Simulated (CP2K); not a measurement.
# GFN2-xTB run of C2H9BSSi (SMILES BC(C)([SiH3])S)

Aim: the vertical ionisation energy of C2H9BSSi at GFN2-xTB, from 2 runs. 

Program for the calculation: CP2K 2026.2.

2 further runs of the same task are left out: 2 set aside as unsound or not needed.

## 1. The molecule

C2H9BSSi: 14 atoms, total charge 0, spin state singlet. SMILES: `BC(C)([SiH3])S`. Geometry: a rough force-field guess. This is one conformer, not always the lowest.

Bond lengths: B1–C2 1.592 Å, C2–C3 1.564 Å, C2–Si4 1.866 Å, C2–S5 1.835 Å, B1–H6 1.127 Å, B1–H7 1.225 Å, C3–H8 1.128 Å, C3–H9 1.108 Å, C3–H10 1.078 Å, Si4–H11 1.457 Å, Si4–H12 1.437 Å, Si4–H13 1.562 Å, S5–H14 1.377 Å. Some angles: B1–C2–C3 113.1°, B1–C2–Si4 106.6°, B1–C2–S5 107.8°, C3–C2–Si4 112.1°, C3–C2–S5 110.0°, Si4–C2–S5 106.9°, C2–B1–H6 124.9°, C2–B1–H7 117.9°, C2–C3–H8 106.9°, C2–C3–H9 108.2°.

## 2. Energy and gradient at GFN2-xTB

The input, molecule.xyz:

```xyz
14

B      0.298800     0.922300     1.460400
C      0.209300     0.278900     0.006900
C     -1.071500     0.715000    -0.778500
Si     0.296400    -1.570900     0.235800
S      1.713200     0.774300    -0.920200
H      1.154800     0.775600     2.179400
H     -0.587700     1.696100     1.800900
H     -1.002200     1.831500    -0.925800
H     -1.958100     0.449300    -0.170000
H     -1.066400     0.226400    -1.738900
H      0.193700    -2.239900    -1.054000
H      1.454300    -1.975300     0.984700
H     -1.015300    -1.963000     0.987500
H      1.367800     0.050600    -2.039300
```

The input, job.inp:

```
&GLOBAL
   PROJECT job
   RUN_TYPE ENERGY_FORCE
   PRINT_LEVEL MEDIUM
&END GLOBAL
&FORCE_EVAL
   METHOD QS
   &DFT
      # Quickstep
      &QS
         METHOD XTB
         EPS_DEFAULT 1.0E-10
         &XTB
            GFN_TYPE TBLITE
            &TBLITE
               METHOD GFN2
            &END TBLITE
            CHECK_ATOMIC_CHARGES F
         &END XTB
      &END QS
      # isolated system
      &POISSON
         PERIODIC NONE
         POISSON_SOLVER ANALYTIC
      &END POISSON
      # self-consistent field
      &SCF
         SCF_GUESS ATOMIC
         EPS_SCF 1.0E-06
         MAX_SCF 150
         ADDED_MOS 8
         &DIAGONALIZATION
            ALGORITHM STANDARD
         &END DIAGONALIZATION
         &MIXING
            METHOD DIRECT_P_MIXING
            ALPHA 0.4
         &END MIXING
      &END SCF
      # extra output
      &PRINT
         &MOMENTS
            PERIODIC F
            REFERENCE COM
            MAX_MOMENT 1
         &END MOMENTS
         &MO ON
            ENERGIES T
            OCCUPATION_NUMBERS T
            NDIGITS 6
            &EACH
               QS_SCF 0
            &END EACH
            ADD_LAST NUMERIC
         &END MO
         &HIRSHFELD OFF
         &END HIRSHFELD
      &END PRINT
   &END DFT
   # atoms, cell and kinds
   &SUBSYS
      # box in angstrom
      &CELL
         ABC 19.7 20.1 20.2
         PERIODIC NONE
      &END CELL
      &TOPOLOGY
         COORD_FILE_NAME molecule.xyz
         COORD_FILE_FORMAT XYZ
         &CENTER_COORDINATES
         &END CENTER_COORDINATES
      &END TOPOLOGY
   &END SUBSYS
   &PRINT
      &FORCES ON
      &END FORCES
   &END PRINT
&END FORCE_EVAL
```

Command:

```sh
$ OMP_NUM_THREADS=1 cp2k.psmp -i job.inp > job.out 2>&1
```

What it wrote:

```text
CP2K| version string:                                       CP2K version 2026.2
[...]
 GLOBAL| Method name                                                        CP2K
[...]
 GLOBAL| Run type                                                   ENERGY_FORCE
[...]
                             - Atoms:                                         14
[...]
                             - Spherical basis functions:                     39
[...]
 Number of electrons:                                                         30
[...]
  *** SCF run converged in    17 steps ***
[...]
  Fermi energy:                                                -0.29798632787304
[...]
 TB_DIPOLE| Moment [Debye]         -0.79242865      -2.09084811      -0.25230228
 TB_DIPOLE| Derivative [a.u.]       0.00000000       0.00000000       0.00000000
[...]
 ENERGY| Total FORCE_EVAL ( QS ) energy [hartree]            -15.043921091437362
 FORCES| Atomic forces [hartree/bohr]
 FORCES|   Atom     x               y               z               |f|
 FORCES|      1 -3.28755073E-02  1.91736906E-02 -1.66067238E-02   4.15236398E-02
 FORCES|      2 -1.69937300E-02  2.72571692E-02  1.27181234E-02   3.45469361E-02
 FORCES|      3  1.92710087E-02  1.61025982E-02  1.86101931E-02   3.12570749E-02
 FORCES|      4 -2.94253005E-02 -2.47824128E-02  1.23335544E-02   4.03996641E-02
 FORCES|      5 -3.06741925E-03 -9.08566892E-03 -1.46028468E-02   1.74700193E-02
 FORCES|      6  1.83693056E-02 -5.52325115E-03  9.59061789E-03   2.14456906E-02
 FORCES|      7  1.28894044E-02 -1.50881874E-02 -4.80512510E-03   2.04176241E-02
 FORCES|      8 -7.11199348E-03 -2.20143409E-02  1.52233130E-03   2.31846748E-02
 FORCES|      9  9.67405423E-03  4.67822183E-03 -1.15460031E-02   1.57728651E-02
 FORCES|     10 -6.30708893E-03 -1.79588683E-03 -5.49600863E-03   8.55632463E-03
 FORCES|     11  2.41426788E-03  1.74414661E-04 -4.32765609E-03   4.95860032E-03
 FORCES|     12  6.99088040E-03 -1.85526116E-03  2.87388793E-03   7.78290657E-03
 FORCES|     13  1.96950063E-02  5.17983231E-03 -9.34355045E-03   2.24059338E-02
[...]
```

Wall time 0.95 s (1 thread of Intel Xeon 6975P-C (Granite Rapids), shared host); peak memory 0.18 GiB.

## 3. The doublet cation, same level

molecule.xyz is that of step 2.

The input, calc.inp:

```
&GLOBAL
 PROJECT calc
 RUN_TYPE ENERGY_FORCE
 PRINT_LEVEL MEDIUM
&END

&FORCE_EVAL
 METHOD Quickstep
 &DFT
  CHARGE 1
  MULTIPLICITY 2
  SPIN_POLARIZED T
  &QS
   METHOD XTB
   EPS_DEFAULT 1.0E-10
   &XTB
    GFN_TYPE TBLITE
    &TBLITE
     METHOD GFN2
    &END
    CHECK_ATOMIC_CHARGES F
   &END
  &END
  ! isolated system
  &POISSON
   PERIODIC NONE
   POISSON_SOLVER ANALYTIC
  &END
  ! self-consistent field
  &SCF
   SCF_GUESS ATOMIC
   EPS_SCF 1.0E-06
   MAX_SCF 150
   ADDED_MOS 2
   &DIAGONALIZATION
    ALGORITHM STANDARD
   &END
   &MIXING
    METHOD DIRECT_P_MIXING
    ALPHA 0.4
   &END
   &SMEAR ON
    METHOD FERMI_DIRAC
    ELECTRONIC_TEMPERATURE [K] 300
   &END
  &END
  &PRINT
   &MOMENTS
    PERIODIC F
    REFERENCE COM
    MAX_MOMENT 1
   &END
   &MO ON
    ENERGIES T
    OCCUPATION_NUMBERS T
    NDIGITS 6
    &EACH
     QS_SCF 0
    &END
    ADD_LAST NUMERIC
   &END
   &HIRSHFELD OFF
   &END
  &END
 &END
 ! atoms, cell and kinds
 &SUBSYS
  &CELL
   ABC [angstrom] 19.7 20.1 20.2
   PERIODIC NONE
  &END
  &TOPOLOGY
   COORD_FILE_NAME molecule.xyz
   COORD_FILE_FORMAT XYZ
   &CENTER_COORDINATES
   &END
  &END
 &END
 ! extra output
 &PRINT
  &FORCES ON
  &END
 &END
&END
```

Command:

```sh
$ OMP_NUM_THREADS=1 cp2k.psmp calc.inp > calc.out
```

What it wrote:

```text
CP2K| version string:                                       CP2K version 2026.2
[...]
 GLOBAL| Method name                                                        CP2K
[...]
 GLOBAL| Run type                                                   ENERGY_FORCE
[...]
                             - Atoms:                                         14
[...]
                             - Spherical basis functions:                     39
[...]
 Number of electrons:                                                         15
[...]
  *** SCF run converged in    19 steps ***
[...]
  Fermi energy:                                                -0.57389612306382
[...]
 TB_DIPOLE| Moment [Debye]         -0.40432956      -1.38881998      -0.52385633
 TB_DIPOLE| Derivative [a.u.]       0.00000000       0.00000000       0.00000000
[...]
 ENERGY| Total FORCE_EVAL ( QS ) energy [hartree]            -14.575311899618603
 FORCES| Atomic forces [hartree/bohr]
 FORCES|   Atom     x               y               z               |f|
 FORCES|      1 -3.01810442E-02  1.92020979E-02 -6.96960685E-03   3.64443605E-02
 FORCES|      2 -6.27112096E-03  6.35189491E-02 -2.79460892E-03   6.38889168E-02
 FORCES|      3  1.91896142E-02  5.18794908E-03  1.53792576E-02   2.51331986E-02
 FORCES|      4 -2.82292281E-02 -5.50044174E-02  1.70453888E-02   6.41320554E-02
 FORCES|      5 -1.33115570E-02 -1.94681476E-02  1.13178191E-03   2.36111679E-02
 FORCES|      6  1.65288525E-02 -5.46098763E-03  9.60391281E-03   1.98811593E-02
 FORCES|      7  1.46663429E-02 -1.55883955E-02 -7.49984566E-03   2.26792278E-02
 FORCES|      8 -6.26624848E-03 -2.26742272E-02  2.73358684E-03   2.36824607E-02
 FORCES|      9  9.81453133E-03  4.51045332E-03 -1.18489740E-02   1.60333215E-02
 FORCES|     10 -8.35226973E-03 -7.83022178E-04 -6.58423839E-03   1.06642266E-02
 FORCES|     11  2.45225413E-03  3.92469040E-03 -5.85764620E-03   7.46517006E-03
 FORCES|     12  8.15830119E-03  1.26762488E-03  2.96218411E-03   8.77150420E-03
 FORCES|     13  1.95130661E-02  1.09581621E-02 -9.92994703E-03   2.44835641E-02
[...]
```

It took 0.93 s on 1 thread of Intel Xeon 6975P-C (Granite Rapids), shared host; peak memory 0.19 GiB.

## 4. What came out

At GFN2-xTB:

```
                                                   quantity         value
                             singlet C2H9BSSi: total energy  -15.04392 Eh
singlet C2H9BSSi: dipole moment (from atomic charges alone)        2.25 D
                              singlet C2H9BSSi: HOMO energy      -9.86 eV
                              singlet C2H9BSSi: LUMO energy      -7.21 eV
                            singlet C2H9BSSi: HOMO–LUMO gap       2.65 eV
                 singlet C2H9BSSi: largest force on an atom    2.135 eV/Å
                               doublet cation: total energy  -14.57531 Eh
         doublet cation: HOMO energy (highest over α and β)     -15.75 eV
          doublet cation: LUMO energy (lowest over α and β)     -15.48 eV
                   doublet cation: largest force on an atom    3.298 eV/Å
         vertical ionisation energy (to the doublet cation)     12.752 eV
```

**Reading.** The vertical ionisation energy comes to 12.75 eV (294 kcal/mol). The largest force (singlet C2H9BSSi) is 2.14 eV/Å: the shape isn't a stationary point for this species at this level. xTB total energies overstate such differences by several eV unless an empirical shift is taken off; none is applied here. The dipole (singlet C2H9BSSi) comes from point charges on the atoms alone, without atomic dipoles, so it is partial.
